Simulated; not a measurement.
# SmGaTe3: a trial structure relaxed, part 2 of 2

Where does this trial cell of SmGaTe3 go when cell and atoms are let free?

DFT PBE, scalar-relativistic, plane waves, PAW; 4f electrons in the core of a trivalent norm-conserving potential. Earlier steps stand in the parts before.

**4. Relaxation on the finer mesh**

The end of the coarse run is made exact in the group found at a tolerance of 0.06 Å and reduced to its primitive cell.

File input.yaml:

```yaml
crystal:
  lattice:
    - [5.9922945846, 0.0, 0.0]
    - [0.0, 5.9922945846, 0.0]
    - [0.0, 0.0, 5.9922945846]
  atoms:
    - { symbol: Sm, position: [0.0, 0.0, 0.0] }
    - { symbol: Ga, position: [0.5, 0.5, 0.5] }
    - { symbol: Te, position: [0.0, 0.5, 0.0] }
    - { symbol: Te, position: [0.5, 0.0, 0.0] }
    - { symbol: Te, position: [0.0, 0.0, 0.5] }
basis:
  ecutwfc: 690
kpoints:
  mp_grid: { grid: [6, 6, 6] }
hamiltonian:
  xc: pbe
  pseudopotentials:
    kind: paw
    paw: { Sm: "pseudopotentials/pbe/nc/lanthanide_3plus/Sm.nc.paw" }
scf:
  occupations: { method: gaussian, width: 0.1 }
output:
  forces: true
  stress: true
  eigenvalues: true
relax:
  adjacent_minimum: "off"
  f_tol: 0.01
  max_steps: 80
  cell: { stress_tol: 0.05 }
```

Command:

```sh
> dft run input.yaml --threads 1 --pin off --max-ram 2560MiB --backend cpu --events-out ev --progress --plain --runs-dir out
```

Log:

```text
Warning: RAYON_NUM_THREADS=1 ignored (pool sized by the plan → 1); use --threads N
Sm: read from a norm-conserving record beside PAW files; such a site has no one-centre terms, and under a hybrid no exact exchange with its core (scaled_semilocal), whatever hamiltonian.pseudopotentials.frozen_core_exchange says
Engine: dft, x86_64-unknown-linux-gnu
Pseudopotentials: kind: paw
Pseudopotential: Sm, nc, valence charge 11, recommended cutoff 680.284656 eV (normal), <dir>
Pseudopotential: Ga, paw, valence charge 13, recommended cutoff 420 eV (normal), Ga.paw
Pseudopotential: Te, paw, valence charge 16, recommended cutoff 420 eV (normal), Te.paw
Functional definition: PBE
  parameter kappa = 0.804
  parameter beta = 0.06672455060314922
  exchange = pbe_x(kappa = kappa, mu = beta*pi^2/3)
  correlation = pbe_c(beta = beta)
Crystal: 5 atoms, lattice volume = 215.169 Å³
Basis set: ecut = 690 eV, 8829 PW (Γ), exchange–correlation on 108×108×108 points (8 copies of the dense FFT grid, shifted against one another)
Bands: 44, of which v1, the nominal top of the filled ones, is band 36 counted from 1 (35 counted from 0)
Symmetry: 48 space group operations
Space group: Pm-3m (ITA 221), of the structure as read, at distance tolerance 6.0e-5 Å
k-points: 20 of 216
Non-local potential: Sm, projectors of the file, l = 0: 2, l = 1: 2, l = 2: 2, l = 3: 1
Non-local potential: Ga, projectors of the file, l = 0: 2, l = 1: 2, l = 2: 3, l = 3: 1
Non-local potential: Te, projectors of the file, l = 0: 2, l = 1: 2, l = 2: 2, l = 3: 2
PAW form: soft (Blöchl's): semilocal exchange-correlation on the pseudo side does not see the compensation charge
PAW one-centre angular grid: Ga, 590 points (default); XC on 64 Gauss nodes
PAW one-centre angular grid: Te, 590 points (default); XC on 64 Gauss nodes
Initial density: superposition of atomic densities (chi_scale 0.1, normalization cell), built separately for each of the 2 bonded fragments (scf.initial_density.interfragment_charge_transfer: auto; true builds it for the cell as a whole; a typed value also counts as a typed key of the start: scf.initial_density.chi_scale says what that changes, if anything)
Initial wavefunctions: pseudopotential atomic-orbital guess
Functional: x = pbe(κ = 0.804, μ = 0.2195149727645171), c = pbe(β = 0.06672455060314922)
SCF iter   1: F=—  HF=-25816.932839 eV  |F-HF|=—  |Δ(HF+E_count)|=         —  Δρ=3.27e-2  dr2=9.92e0  ethr=3.10e-3  ⟨swp⟩=7.7  Hψ=3698  notcnv=0
preconditioner: auto → LDOS  [metal: Δε(μ)=0.016 eV  Ē_g=9.012 eV  σ=0.100 eV  W_gap=0.09  n_scr=32 (ndim 8)  ℏωp=14.8 eV  f_vac=0.042  D(μ)=5.95/eV (n_scr^D=32)  β→1.0]
SCF iter   2: F=—  HF=-25815.227843 eV  |F-HF|=—  |Δ(HF+E_count)|=    1.70e0  Δρ=1.91e-2  dr2=2.70e0  ethr=3.10e-3  ⟨swp⟩=4.8  Hψ=2352  notcnv=0  defer=44
SCF iter   3: F=—  HF=-25814.421782 eV  |F-HF|=—  |Δ(HF+E_count)|=   8.06e-1  Δρ=5.57e-3  dr2=1.39e-1  ethr=3.10e-3  ⟨swp⟩=3.8  Hψ=1741  notcnv=0  defer=32
SCF iter   4: F=—  HF=-25814.406816 eV  |F-HF|=—  |Δ(HF+E_count)|=   1.50e-2  Δρ=4.02e-3  dr2=2.40e-2  ethr=1.93e-4  ⟨swp⟩=3.0  Hψ=2031  notcnv=0  defer=42
SCF iter   5: F=—  HF=-25814.386949 eV  |F-HF|=—  |Δ(HF+E_count)|=   1.99e-2  Δρ=1.59e-3  dr2=1.64e-2  ethr=3.33e-5  ⟨swp⟩=3.0  Hψ=1578  notcnv=0  defer=42
SCF iter   6: F=—  HF=-25814.382416 eV  |F-HF|=—  |Δ(HF+E_count)|=   4.53e-3  Δρ=2.48e-4  dr2=3.47e-4  ethr=2.28e-5  ⟨swp⟩=2.4  Hψ=1232  notcnv=0  defer=42
SCF iter   7: F=—  HF=-25814.382353 eV  |F-HF|=—  |Δ(HF+E_count)|=   6.29e-5  Δρ=8.55e-5  dr2=1.27e-5  ethr=4.82e-7  ⟨swp⟩=3.0  Hψ=1685  notcnv=0  defer=42
SCF iter   8: F=—  HF=-25814.382430 eV  |F-HF|=—  |Δ(HF+E_count)|=   7.72e-5  Δρ=2.36e-5  dr2=1.78e-6  ethr=1.77e-8  ⟨swp⟩=2.5  Hψ=1263  notcnv=0  defer=42
SCF iter   9: F=—  HF=-25814.382430 eV  |F-HF|=—  |Δ(HF+E_count)|=   2.18e-7  Δρ=9.06e-6  dr2=5.49e-7  ethr=2.48e-9  ⟨swp⟩=2.9  Hψ=1235  notcnv=0  defer=42
SCF iter  10: F=-25814.382430 eV  HF=-25814.382430 eV  |F-HF|=3.67e-10  |Δ(HF+E_count)|=   1.68e-7  Δρ=8.74e-7  dr2=1.95e-9  ethr=1.39e-10  ⟨swp⟩=13.0  Hψ=5358  notcnv=0
SCF 1 converged in 10 iterations: F = -25814.382430 eV  dr2 = 1.95e-9
relax step   1: F+E_penalty+E_count = -25814.38242982 eV  Δ(F+E_penalty+E_count) = +0.000e0 eV  max|allowed force component| = 3.476e-29 eV/Å  Δτ_max = 0.0000 Å  P = -0.093 GPa  Ω = 215.169 Å³  (10 SCF iters, dr2 threshold 1.00e-7 eV, accepted)
Crystal: 5 atoms, lattice volume = 214.624 Å³
Initial density: handed on by an earlier stage of this run
Initial wavefunctions: those handed on with the density
iter 1 solved again at ethr=1.89e-7 eV; its pass at ethr=3.10e-3 eV (dr2=1.36e-4 eV) is discarded
SCF iter   1: F=—  HF=-25814.382601 eV  |F-HF|=—  |Δ(HF+E_count)|=         —  Δρ=1.27e-4  dr2=1.41e-4  ethr=1.89e-7  ⟨swp⟩=3.0  Hψ=4055  notcnv=0
preconditioner: auto → LDOS  [insulator: Δε(μ)=0.172 eV  Ē_g=6.529 eV  σ=0.100 eV  W_gap=0.69  n_scr=32 (ndim 8)  ℏωp=12.4 eV  f_vac=0.056  D(μ)=4.42/eV (n_scr^D=26)  ε∞_Penn≈4.6  β→1.0]
SCF iter   2: F=—  HF=-25814.382560 eV  |F-HF|=—  |Δ(HF+E_count)|=   4.08e-5  Δρ=5.22e-5  dr2=1.06e-5  ethr=1.89e-7  ⟨swp⟩=3.0  Hψ=1282  notcnv=0
SCF iter   3: F=—  HF=-25814.382635 eV  |F-HF|=—  |Δ(HF+E_count)|=   7.47e-5  Δρ=1.00e-5  dr2=1.81e-7  ethr=1.47e-8  ⟨swp⟩=3.1  Hψ=1417  notcnv=0
SCF iter   4: F=—  HF=-25814.382635 eV  |F-HF|=—  |Δ(HF+E_count)|=   1.84e-8  Δρ=7.20e-6  dr2=7.99e-8  ethr=3.01e-11  ⟨swp⟩=8.2  Hψ=4641  notcnv=0
SCF iter   5: F=-25814.382635 eV  HF=-25814.382635 eV  |F-HF|=3.99e-9  |Δ(HF+E_count)|=   6.13e-8  Δρ=1.61e-6  dr2=5.35e-9  ethr=3.01e-11  ⟨swp⟩=4.0  Hψ=3331  notcnv=0
SCF 2 converged in 5 iterations: F = -25814.382635 eV  dr2 = 5.35e-9
relax step   2: F+E_penalty+E_count = -25814.38263504 eV  Δ(F+E_penalty+E_count) = -2.052e-4 eV  max|allowed force component| = 1.275e-29 eV/Å  Δτ_max = 0.0000 Å  P = -0.026 GPa  Ω = 214.624 Å³  energy of the carried Pulay correction = +2.165e-6 eV  (5 SCF iters, dr2 threshold 2.17e-8 eV, accepted)
Initial wavefunctions: pseudopotential atomic-orbital guess (no wavefunctions were taken with the density)
iter 1 solved again at ethr=7.09e-7 eV; its pass at ethr=3.10e-3 eV (dr2=5.10e-4 eV) is discarded
SCF iter   1: F=—  HF=-25814.382560 eV  |F-HF|=—  |Δ(HF+E_count)|=         —  Δρ=2.23e-6  dr2=1.09e-8  ethr=7.09e-7  ⟨swp⟩=5.0  Hψ=5975  notcnv=0
eigensolver tolerance schedule: the retry pair's looser diagonalisation over-reported the residual by 46954.90 of it (diagonalisation noise at an unbounded share of the residual, at the tolerance the schedule requests for it); recorded, not acted on — ethr = c·dr2/N_el stays at c = 1.0e-1
preconditioner: auto → LDOS  [insulator: Δε(μ)=0.171 eV  Ē_g=6.531 eV  σ=0.100 eV  W_gap=0.68  n_scr=32 (ndim 8)  ℏωp=12.4 eV  f_vac=0.056  D(μ)=4.42/eV (n_scr^D=26)  ε∞_Penn≈4.6  β→1.0]
SCF iter   2: F=—  HF=-25814.382633 eV  |F-HF|=—  |Δ(HF+E_count)|=   7.30e-5  Δρ=2.11e-6  dr2=6.55e-9  ethr=1.51e-11  ⟨swp⟩=4.8  Hψ=3109  notcnv=0
SCF iter   3: F=—  HF=-25814.382633 eV  |F-HF|=—  |Δ(HF+E_count)|=   2.70e-9  Δρ=8.10e-7  dr2=8.12e-10  ethr=9.10e-12  ⟨swp⟩=2.9  Hψ=1658  notcnv=0
SCF iter   4: F=—  HF=-25814.382633 eV  |F-HF|=—  |Δ(HF+E_count)|=    0.00e0  Δρ=3.44e-7  dr2=1.35e-10  ethr=1.13e-12  ⟨swp⟩=2.8  Hψ=1255  notcnv=0
SCF iter   5: F=-25814.382633 eV  HF=-25814.382633 eV  |F-HF|=1.82e-11  |Δ(HF+E_count)|=  2.91e-11  Δρ=7.95e-8  dr2=9.61e-12  ethr=1.00e-12  ⟨swp⟩=7.8  Hψ=4133  notcnv=0
SCF 3 converged in 5 iterations: F = -25814.382633 eV  dr2 = 9.61e-12
relax step   3: F+E_penalty+E_count = -25814.38263266 eV  Δ(F+E_penalty+E_count) = +2.382e-6 eV  max|allowed force component| = 1.567e-29 eV/Å  Δτ_max = 0.0000 Å  P = -0.026 GPa  Ω = 214.624 Å³  stress off target by 2.61e-2 GPa  SCF on the basis re-selected at this cell (its energy is not comparable with the rows above)  (5 SCF iters)
basis re-selected at this cell: Δ(F+E_penalty+E_count) = +2.382e-6 eV, ΔP = -0.000 GPa vs the last step (what re-selecting the basis moved, of the pressure what is left beyond the Pulay correction that the steps carried, after the strain that the cell walked since its last selection, with what the two solves' SCF thresholds leave and, on support functions, any second-order correction that the steps lacked; it is no measure of the basis error at this ecutwfc). This SCF's stress stands 2.61e-2 GPa from its target on what of the cell is left free (relax.cell.stress_tol is 5.00e-2 GPa) and its largest allowed force component is 1.57e-29 eV/Å (relax.f_tol is 1.00e-2 eV/Å): within both
SCF converged after 5 iterations
Free energy (F): -25814.382633 eV
Harris-Foulkes:  -25814.382633 eV  (|F-HF|=1.82e-11)
Internal energy: -25814.360538 eV  (E = F + TS)
E sigma→0 (E₀):  -25814.371585 eV
Entropy (-TS):   -0.022095 eV (-4.419 meV/atom)
Fermi energy:    4.653748 eV
--- Per-component energies (eV) ---
  E_band       = -1178.135998
  E_kinetic    = 909.143399
  E_local      = -7700.056995  (includes V_loc(G=0)·N_el)
  E_nonlocal   = -477.247668
  E_hartree    = 4091.067687
  E_xc         = -710.313298
  E_vxc        = -551.781728  (∫ρ·V_xc dr)
  E_paw        = -15969.307654  (= ΣΔE_a)
  E_vpaw       = -1540.328470  (= ΣTr[D̂ρ^β])
  E_aug_tail   = 0.000134  (compensation charges beyond the density's cutoff)
  E_ewald      = -5957.646142
  E_smearing   = -0.022095  (= −TS)
  E_closure    = 0.000000  (closes the sum)
  Σ components = -25814.382633   (vs F -25814.382633, Δ=0.00e0)
--- Forces (eV/Å), atoms counted from 1 ---
  atom   1  Sm     0.00000000     0.00000000    -0.00000000
  atom   2  Ga     0.00000000    -0.00000000    -0.00000000
  atom   3  Te     0.00000000     0.00000000    -0.00000000
  atom   4  Te    -0.00000000     0.00000000    -0.00000000
  atom   5  Te     0.00000000    -0.00000000     0.00000000
  max |Σ_I F_I| component: 2.68e-29 eV/Å
--- Stress (GPa, compression-positive) ---
       -0.026093       0.000000      -0.000000
        0.000000      -0.026093       0.000000
       -0.000000       0.000000      -0.026093
  P = ⅓ Tr σ = -0.0261 GPa (-0.261 kbar)
--- Band table (eV; the first three rows and the last of 20) ---
  k-point 0: bands = ["-35.6937", "-31.1009", "-31.1009", "-31.1009", "-31.1000", "-31.1000", "-31.0988", "-31.0387", "-31.0387", "-31.0387", "-31.0383", "-31.0383", "-31.0358", "-31.0358", "-31.0358", "-31.0330", "-15.1906", "-15.1906", "-15.1906", "-10.6200", "-10.6200", "-10.6196", "-10.6196", "-10.6196", "-5.6808", "-4.9907", "-4.9907", "0.0242", "2.7258", "2.7258", "2.7258", "4.3393", "4.3393", "4.3393", "4.8800", "4.8800", "4.8800", "6.6201", "6.6201", "6.6201", "7.6645", "7.6645", "7.6645", "8.5144"]
  k-point 1: bands = ["-35.6934", "-31.1009", "-31.1009", "-31.1009", "-31.1000", "-31.0999", "-31.0988", "-31.0387", "-31.0386", "-31.0386", "-31.0386", "-31.0383", "-31.0360", "-31.0360", "-31.0358", "-31.0335", "-15.1931", "-15.1903", "-15.1903", "-10.6200", "-10.6200", "-10.6196", "-10.6196", "-10.6196", "-5.6233", "-4.9886", "-4.9725", "-0.0182", "2.6880", "2.7842", "2.7842", "4.1407", "4.1407", "4.2625", "4.3914", "4.7960", "4.7960", "6.6358", "7.0764", "7.0764", "7.2452", "7.5270", "7.5270", "8.5249"]
  k-point 2: bands = ["-35.6928", "-31.1009", "-31.1009", "-31.1009", "-31.1000", "-31.0997", "-31.0990", "-31.0392", "-31.0387", "-31.0383", "-31.0380", "-31.0380", "-31.0366", "-31.0366", "-31.0358", "-31.0344", "-15.1982", "-15.1898", "-15.1898", "-10.6200", "-10.6199", "-10.6196", "-10.6196", "-10.6196", "-5.5093", "-4.9845", "-4.9276", "-0.0914", "2.3945", "2.9599", "2.9599", "3.6915", "3.6915", "3.9788", "4.1212", "4.7851", "4.7851", "6.6423", "6.6682", "7.2560", "7.2560", "7.9483", "7.9483", "8.5387"]
  k-point 19: bands = ["-35.6898", "-31.1013", "-31.1007", "-31.1007", "-31.0996", "-31.0996", "-31.0996", "-31.0401", "-31.0401", "-31.0401", "-31.0371", "-31.0371", "-31.0371", "-31.0370", "-31.0370", "-31.0370", "-15.1986", "-15.1986", "-15.1986", "-10.6198", "-10.6198", "-10.6197", "-10.6197", "-10.6197", "-4.8591", "-4.8591", "-4.8591", "-0.0304", "1.2407", "2.1726", "2.1726", "2.1726", "2.6317", "2.6317", "5.3044", "5.3044", "5.3044", "7.3590", "7.3590", "7.3590", "9.3891", "9.3891", "9.3891", "10.1152"]
--- Relaxed structure (2 steps of the walk, 2 accepted, 1 SCFs on fresh bases) ---
  F+E_penalty+E_count = -25814.38263266 eV   max|allowed force component| = 1.567e-29 eV/Å   (the final SCF, on the basis selected at the relaxed cell)
  cell:  # Å, volume = 214.6236 Å³
    - [5.987227988619556, -1.6049416203226965e-35, -4.81482486096809e-35]
    - [-1.6049416203226965e-35, 5.987227988619556, 0.0]
    - [-6.419766481290786e-35, 0.0, 5.987227988619556]
  atoms:
    - { symbol: Sm, position: [-1.7032583216068557e-36, 2.0610681164407283e-37, -8.369819762195853e-38] }
    - { symbol: Ga, position: [0.5, 0.5, 0.5] }
    - { symbol: Te, position: [-1.2010691358751046e-36, 0.5, -8.369819762195853e-38] }
    - { symbol: Te, position: [0.5, 1.9826010561701425e-37, -2.0924549405489434e-38] }
    - { symbol: Te, position: [-6.779554007378641e-37, 2.6103375383348313e-37, 0.5] }
```

Run time: 3 min. Hardware: 1 thread of Intel Xeon at 2.50GHz (Skylake/Cascade Lake), shared host; peak memory 0.74 GiB.

Step by step:

```
step  energy from step 1 (eV/cell)  largest force component (eV/Å)  pressure (GPa)  volume (Å³)
   1                        0.0000                          0.0000           -0.09       215.17
   2                       -0.0002                          0.0000           -0.03       214.62
   3                       -0.0002                          0.0000           -0.03       214.62
```

Step 1 is the start. Step 3 repeats the geometry before it on a plane-wave basis chosen anew for that cell, so its energy need not be comparable with the rows above.

|  | before | after | change |
| --- | --- | --- | --- |
| a (Å) | 5.992 | 5.987 | -0.1 % |
| b (Å) | 5.992 | 5.987 | -0.1 % |
| c (Å) | 5.992 | 5.987 | -0.1 % |
| volume (Å³/atom) | 43.03 | 42.92 | -0.3 % |
| shortest distance (Å) | 2.996 | 2.994 | -0.1 % |
| space group (0.01 Å) | Pm-3m | Pm-3m | same |

The run keeps the 48 symmetry operations of the start, so it could not have lowered the symmetry.

**5. Changing settings: xc_grid 1, mp_grid.grid [2, 2, 2], occupations.width 0.001, ecutwfc left out**

File input.yaml:

```yaml
crystal:
  lattice:
    - [5.9872279886, 0.0, 0.0]
    - [0.0, 5.9872279886, 0.0]
    - [0.0, 0.0, 5.9872279886]
  atoms:
    - { symbol: Sm, position: [0.0, 0.0, 0.0] }
    - { symbol: Ga, position: [0.5, 0.5, 0.5] }
    - { symbol: Te, position: [0.0, 0.5, 0.0] }
    - { symbol: Te, position: [0.5, 0.0, 0.0] }
    - { symbol: Te, position: [0.0, 0.0, 0.5] }
basis:
  xc_grid: 1
kpoints:
  mp_grid: { grid: [2, 2, 2] }
hamiltonian:
  xc: pbe
  pseudopotentials:
    kind: paw
    paw: { Sm: "pseudopotentials/pbe/nc/lanthanide_3plus/Sm.nc.paw" }
scf:
  occupations: { method: gaussian, width: 0.001 }
output:
  forces: true
  eigenvalues: true
  stress: true
```

Command:

```sh
> dft run input.yaml --threads 1 --pin off --max-ram 2560MiB --backend cpu --events-out ev --progress --plain --runs-dir out
```

Log, cut to the lines that bear on the results:

```text
Warning: RAYON_NUM_THREADS=1 ignored (pool sized by the plan → 1); use --threads N
Sm: read from a norm-conserving record beside PAW files; such a site has no one-centre terms, and under a hybrid no exact exchange with its core (scaled_semilocal), whatever hamiltonian.pseudopotentials.frozen_core_exchange says
[...]
[... 2 set-up lines as earlier in the session ...]
[...]
  atom   1  Sm    -0.00000000    -0.00000000    -0.00000000
  atom   2  Ga     0.00000000    -0.00000000    -0.00000000
  atom   3  Te     0.00000000     0.00000000     0.00000000
  atom   4  Te     0.00000000    -0.00000000     0.00000000
  atom   5  Te     0.00000000     0.00000000     0.00000000
[...]
--- Stress (GPa, compression-positive) ---
        0.135588       0.000000      -0.000000
        0.000000       0.135588       0.000000
        0.000000       0.000000       0.135588
  P = ⅓ Tr σ = 0.1356 GPa (1.356 kbar)
--- Band table (eV) ---
[...]
```

Wall time 19 s (1 thread of Intel Xeon at 2.50GHz (Skylake/Cascade Lake), shared host); peak memory 0.52 GiB.

| run | ending | energy change | pressure (GPa) | gap (eV) | force (eV/Å) | cycles | time |
| --- | --- | --- | --- | --- | --- | --- | --- |
| step 4 | converged | 0 | 0.0 | 0.00 | 0.00 | - | 3 min |
| variant | converged | +17.4 meV/atom (σ→0) | 0.1 | 0.00 | 0.00 | 16 | 19 s |

Changing the numerical grids, k-point mesh, smearing and cutoff moves the energy by +17.4 meV/atom (σ→0 values). More than one kind of setting changed, and this run alone doesn't tell their shares apart. The variant is not converged in its settings.

**6. What came out**

What follows sums up all 2 parts. Changes of volume or cell count from the first structure of part 1.

| quantity | value |
| --- | --- |
| symmetry at the end (tolerance 0.05 Å) | space group Pm-3m (No. 221) |
| conventional cell | a = 5.987 Å, b = 5.987 Å, c = 5.987 Å, α = 90.00°, β = 90.00°, γ = 90.00° |
| volume | 42.92 Å³/atom |
| energy over the elements | -0.25 eV/atom |
| gap on the mesh | none (metal) |

**Reading.** The symmetry goes from space group P4/mmm (No. 123) to space group Pm-3m (No. 221), and the volume per atom grows by 27.2 % from the first guess. It lies below the elements, which doesn't yet make it stable: competing phases were not computed in this session. No finished test with a distortion of lower symmetry is shown, so the end may be a saddle point. Spin-orbit coupling is left out for Sm, Te. The lanthanide's 4f electrons sit in the core of its potential, so it is trivalent by construction and shows no f bands or moments.

